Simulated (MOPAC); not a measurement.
# PM3 run of CH3BClFO (methoxychlorofluoroborane)

Aim: the adiabatic ionisation energy of CH3BClFO (methoxychlorofluoroborane) at PM3, from 2 runs. 

The results are computed with MOPAC 23.2.5.

9 further runs of the same task are left out: 9 set aside as unsound or not needed.

## Step 1: Starting point

CH3BClFO has 8 atoms, charge 0, and is taken as a singlet. As SMILES, `COB(F)Cl`. All atoms were displaced at random from a relaxed shape. The run starts from this shape.

Bond lengths: C1–O2 1.416 Å, O2–B3 1.349 Å, B3–F4 1.312 Å, B3–Cl5 1.757 Å, C1–H6 1.076 Å, C1–H7 1.085 Å, C1–H8 1.104 Å. Angles: C1–O2–B3 126.3°, O2–B3–F4 118.4°, O2–B3–Cl5 123.8°, F4–B3–Cl5 117.8°, O2–C1–H6 108.7°, O2–C1–H7 108.0°, O2–C1–H8 110.7°, H6–C1–H7 110.1°, H6–C1–H8 109.6°, H7–C1–H8 109.8°.

## Step 2: A structure relaxation at PM3

Contents of run.mop:

```
PM3 CYCLES=300 GRADIENTS PRECISE DISP GNORM=0.05 AUX(PRECISION=6) T=10M THREADS=1


C      0.662551 +1    -0.414894 +1     0.812418 +1
O     -0.123626 +1    -0.650505 +1    -0.341924 +1
B     -0.788240 +1     0.278893 +1    -1.059229 +1
F     -1.464801 +1    -0.111711 +1    -2.113814 +1
Cl    -0.804354 +1     1.990810 +1    -0.663422 +1
H      1.688228 +1    -0.646978 +1     0.584987 +1
H      0.300738 +1    -1.063817 +1     1.602804 +1
H      0.583788 +1     0.639371 +1     1.129016 +1
```

The run is started by

```sh
mopac run.mop
```

run.out:

```text
MOPAC v23.2.5
PM3 CALCULATION RESULTS
[...]
 *  GNORM      - EXIT WHEN GRADIENT NORM DROPS BELOW 0.050
[...]
           Empirical Formula: C H3 O B F Cl  =     8 atoms
      MOLECULAR POINT GROUP   :   Cs
[...]
 CYCLE:     1 TIME:   0.000 TIME LEFT: 10.00M  GRAD.:    77.319 HEAT: -191.2683
[...]
 CYCLE:    42 TIME:   0.000 TIME LEFT: 10.00M  GRAD.:     0.032 HEAT: -195.2272
[...]
     SCF FIELD WAS ACHIEVED
[...]
                              SUM =       -195.22721 KCAL/MOL = FINAL HEAT OF FORMATION
          TOTAL ENERGY            =      -1315.72485 EV
          ELECTRONIC ENERGY       =      -3481.33892 EV
          CORE-CORE REPULSION     =       2165.61407 EV
          COSMO AREA              =        113.82 SQUARE ANGSTROMS
          COSMO VOLUME            =         98.51 CUBIC ANGSTROMS
          GRADIENT NORM           =          0.03233          =       0.01143 PER ATOM
          IONIZATION POTENTIAL    =         11.013184 EV
          HOMO LUMO ENERGIES (EV) =        -11.013  0.612
          NO. OF FILLED LEVELS    =         15
          MOLECULAR WEIGHT        =         96.2955         POINT GROUP:  Cs
[...]
                             CARTESIAN COORDINATES
   1    C        0.643799155    -0.434657502     0.778416212
   2    O       -0.130064179    -0.648669013    -0.374224881
   3    B       -0.776436393     0.368977958    -1.022148992
   4    F       -1.399610176    -0.194020787    -2.053338722
   5   Cl       -0.837164039     2.036825400    -0.669271032
   6    H        1.656696978    -0.778606069     0.546373673
   7    H        0.210687611    -1.056895301     1.567945250
   8    H        0.668656540     0.614409429     1.099254059
           Empirical Formula: C H3 O B F Cl  =     8 atoms
      MOLECULAR POINT GROUP   :   Cs
[...]
              NET ATOMIC CHARGES AND DIPOLE CONTRIBUTIONS
  ATOM NO.   TYPE          CHARGE      No. of ELECS.   s-Pop       p-Pop
    1          C           0.063206        3.9368     1.13065     2.80615
    2          O          -0.137228        6.1372     1.75058     4.38665
    3          B          -0.139040        3.1390     1.06608     2.07296
    4          F          -0.055897        7.0559     1.56829     5.48761
    5         Cl           0.144268        6.8557     1.95989     4.89584
    6          H           0.044432        0.9556     0.95557
    7          H           0.044571        0.9554     0.95543
    8          H           0.035688        0.9643     0.96431
 DIPOLE           X         Y         Z       TOTAL
 POINT-CHG.     1.109     1.226     1.894     2.514
 HYBRID         0.154    -0.535     0.078     0.562
 SUM            1.263     0.691     1.972     2.441
[...]
 * JOB ENDED NORMALLY *
[...]
```

It took 0.1 s on 1 thread of Arm Neoverse V1, shared host.

Steps, from the record of the run:

```csv
step,energy from the first frame kept (eV),largest force (eV/Å)
0,0.0000,2.2906
2,-0.0368,2.6253
4,-0.1057,2.1303
6,-0.1501,0.6674
8,-0.1586,0.6563
10,-0.1673,0.1869
12,-0.1692,0.0604
14,-0.1707,0.0892
16,-0.1713,0.0468
18,-0.1713,0.0062
20,-0.1713,0.0037
22,-0.1714,0.0060
24,-0.1714,0.0072
26,-0.1714,0.0043
28,-0.1714,0.0094
30,-0.1714,0.0210
32,-0.1715,0.0107
34,-0.1716,0.0163
36,-0.1717,0.0185
38,-0.1717,0.0031
40,-0.1717,0.0029
41,-0.1717,0.0008
```

After the run. Bond lengths: C1–O2 1.405 Å, O2–B3 1.369 Å, B3–F4 1.330 Å, B3–Cl5 1.706 Å, C1–H6 1.095 Å, C1–H7 1.095 Å, C1–H8 1.097 Å. Angles: C1–O2–B3 122.4°, O2–B3–F4 105.9°, O2–B3–Cl5 130.2°, F4–B3–Cl5 123.9°, O2–C1–H6 106.7°, O2–C1–H7 106.7°, O2–C1–H8 113.5°, H6–C1–H7 109.9°, H6–C1–H8 110.0°, H7–C1–H8 110.0°.

## Step 3: The doublet cation: a geometry optimisation at PM3

Contents of mol.mop:

```
PM3 GNORM=0.05 CYCLES=300 UHF DOUBLET CHARGE=1 DISP THREADS=1 AUX(PRECISION=6)
CH3BClFO

C      0.643799 +1    -0.434658 +1     0.778416 +1
O     -0.130064 +1    -0.648669 +1    -0.374225 +1
B     -0.776436 +1     0.368978 +1    -1.022149 +1
F     -1.399610 +1    -0.194021 +1    -2.053339 +1
Cl    -0.837164 +1     2.036825 +1    -0.669271 +1
H      1.656697 +1    -0.778606 +1     0.546374 +1
H      0.210688 +1    -1.056895 +1     1.567945 +1
H      0.668657 +1     0.614409 +1     1.099254 +1
```

The run is started by

```sh
mopac mol.mop
```

mol.out, shortened:

```text
MOPAC v23.2.5
PM3 CALCULATION RESULTS
[...]
 *  GNORM      - EXIT WHEN GRADIENT NORM DROPS BELOW 0.050
[...]
           Empirical Formula: C H3 O B F Cl  =     8 atoms
      MOLECULAR POINT GROUP   :   Cs
[...]
 CYCLE:     1 TIME:   0.008 TIME LEFT:  2.00D  GRAD.:    31.351 HEAT:  50.71665
[...]
 CYCLE:    64 TIME:   0.000 TIME LEFT:  2.00D  GRAD.:     0.044 HEAT:  46.17786
[...]
     SCF FIELD WAS ACHIEVED
[...]
                              SUM =         46.17785 KCAL/MOL = FINAL HEAT OF FORMATION
          TOTAL ENERGY            =      -1305.25653 EV
          ELECTRONIC ENERGY       =      -3476.51984 EV
          CORE-CORE REPULSION     =       2171.26331 EV
          COSMO AREA              =        113.54 SQUARE ANGSTROMS
          COSMO VOLUME            =         97.82 CUBIC ANGSTROMS
          GRADIENT NORM           =          0.04351          =       0.01538 PER ATOM
          IONIZATION POTENTIAL    =         16.358095 EV
          ALPHA SOMO LUMO (EV)    =        -16.406 -5.212
          BETA  SOMO LUMO (EV)    =        -16.358 -9.156
          NO. OF ALPHA ELECTRONS  =         15
          NO. OF BETA  ELECTRONS  =         14
          MOLECULAR WEIGHT        =         96.2955         POINT GROUP:  Cs
[...]
                             CARTESIAN COORDINATES
[...]
              NET ATOMIC CHARGES AND DIPOLE CONTRIBUTIONS
  ATOM NO.   TYPE          CHARGE      No. of ELECS.   s-Pop       p-Pop
    1          C           0.034522        3.9655     1.14755     2.81793
    2          O           0.105883        5.8941     1.76717     4.12694
    3          B          -0.371107        3.3711     1.09474     2.27637
    4          F           0.022711        6.9773     1.54590     5.43139
    5         Cl           0.781224        6.2188     1.95461     4.26417
    6          H           0.173611        0.8264     0.82639
    7          H           0.174380        0.8256     0.82562
    8          H           0.078776        0.9212     0.92122
 DIPOLE           X         Y         Z       TOTAL
 POINT-CHG.     2.725     1.928     4.373     5.501
 HYBRID         0.242    -1.032     0.081     1.063
 SUM            2.967     0.896     4.453     5.426
[...]
                    (S**2)  =    0.768913
[...]
 * JOB ENDED NORMALLY *
[...]
```

It took 0.14 s on 1 thread of Arm Neoverse V1, shared host.

Step by step:

| step | energy from the first frame kept (eV) | largest force (eV/Å) |
| --- | --- | --- |
| 0 | 0.0000 | 0.7960 |
| 3 | -0.1001 | 1.2771 |
| 6 | -0.1559 | 0.3370 |
| 9 | -0.1756 | 0.2193 |
| 12 | -0.1905 | 0.2397 |
| 15 | -0.1961 | 0.0529 |
| 18 | -0.1967 | 0.0175 |
| 21 | -0.1967 | 0.0073 |
| 24 | -0.1967 | 0.0076 |
| 27 | -0.1967 | 0.0077 |
| 30 | -0.1968 | 0.0025 |
| 33 | -0.1968 | 0.0017 |
| 36 | -0.1968 | 0.0041 |
| 39 | -0.1966 | 0.0510 |
| 42 | -0.1968 | 0.0015 |
| 45 | -0.1967 | 0.0695 |
| 48 | -0.1968 | 0.0065 |
| 51 | -0.1968 | 0.0031 |
| 54 | -0.1968 | 0.0039 |
| 57 | -0.1968 | 0.0020 |
| 60 | -0.1968 | 0.0024 |
| 63 | -0.1968 | 0.0010 |

After the run. Bond lengths: C1–O2 1.328 Å, O2–B3 1.498 Å, B3–F4 1.317 Å, B3–Cl5 1.584 Å, C1–H6 1.120 Å, C1–H7 1.120 Å, C1–H8 1.095 Å. Angles: C1–O2–B3 128.5°, O2–B3–F4 97.0°, O2–B3–Cl5 129.4°, F4–B3–Cl5 133.6°, O2–C1–H6 105.5°, O2–C1–H7 105.4°, O2–C1–H8 116.7°, H6–C1–H7 101.3°, H6–C1–H8 113.3°, H7–C1–H8 113.2°.

## Step 4: What came out

Level: PM3.

| quantity | value |
| --- | --- |
| run 1, PM3: total energy at the end | -48.35200 Eh |
| run 1, PM3: dipole moment | 2.44 D |
| run 1, PM3: HOMO energy | -11.01 eV |
| run 1, PM3: LUMO energy | 0.61 eV |
| run 1, PM3: HOMO–LUMO gap | 11.62 eV |
| run 1, PM3: heat of formation | -195.2 kcal/mol |
| doublet cation: total energy at the end | -47.96729 Eh |
| doublet cation: HOMO energy (over α and β) | -16.36 eV |
| doublet cation: LUMO energy (over α and β) | -9.16 eV |
| doublet cation: heat of formation | 46.2 kcal/mol |
| doublet cation: ⟨S²⟩ | 0.769 |
| adiabatic ionisation energy (to the doublet cation, no zero-point term) | 10.468 eV |

The adiabatic ionisation energy (to the doublet cation, no zero-point term) is 10.47 eV (1010 kJ/mol). The optimisation (run 1, PM3) took 41 steps and changed the energy by -0.172 eV. The optimisation (doublet cation) took 63 steps and changed the energy by -0.197 eV.
